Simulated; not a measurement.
# Cu3Pt: the cost of one run

Computed with an electronic-structure code (DFT PBE, with the methods named in each step, unless a step's input says otherwise).

## (1) The system as given

It takes space group Pm-3m (No. 221, cubic). The conventional cell has a = 3.710 Å, b = 3.710 Å, c = 3.710 Å, α = 90.00°, β = 90.00°, γ = 90.00°. Cu (site symmetry 4/mmm) is surrounded by 8 Cu at 2.62 Å and 4 Pt at 2.62 Å. Pt (site symmetry m-3m) has 12 Cu at 2.62 Å in its first shell of neighbours.

Structure file:

```xyz
4
Lattice="3.7100 0.0000 0.0000 0.0000 3.7100 0.0000 0.0000 0.0000 3.7100" Properties=species:S:1:pos:R:3 pbc="T T T"
Cu    0.0000    1.8550    1.8550
Cu    1.8550    0.0000    1.8550
Cu    1.8550    1.8550    0.0000
Pt    0.0000    0.0000    0.0000
```

Atoms are numbered in the order of the input: Cu1, Cu2, Cu3, Pt4.

## (2) Cell and atoms relaxed, PAW

File input.yaml:

```yaml
crystal:
  lattice:
    - [3.71, 0.0, 0.0]
    - [0.0, 3.71, 0.0]
    - [0.0, 0.0, 3.71]
  atoms:
    - { symbol: Cu, position: [0.0, 0.5, 0.5] }
    - { symbol: Cu, position: [0.5, 0.0, 0.5] }
    - { symbol: Cu, position: [0.5, 0.5, 0.0] }
    - { symbol: Pt, position: [0.0, 0.0, 0.0] }
kpoints:
  mp_grid: { grid: [10, 10, 10] }
scf:
  occupations: { method: fermi_dirac, width: 0.05 }
hamiltonian:
  xc: pbe
  pseudopotentials: { kind: paw }
output:
  forces: true
  stress: true
  write_density: true
  write_potential: true
  elf: true
  volumetric_format: npy
relax:
  f_tol: 0.005
  max_steps: 50
  cell: {}
```

Run with:

```console
$ dft run input.yaml --threads 2 --pin off --max-ram 6144MiB --backend cpu --events-out ev --progress --plain --runs-dir out
```

**Question.** How long does this run take on 2 threads of Intel Xeon 6975P-C (Granite Rapids), shared host, and how much memory does it need?

About 8.6 s, with a peak of 0.49 GiB.
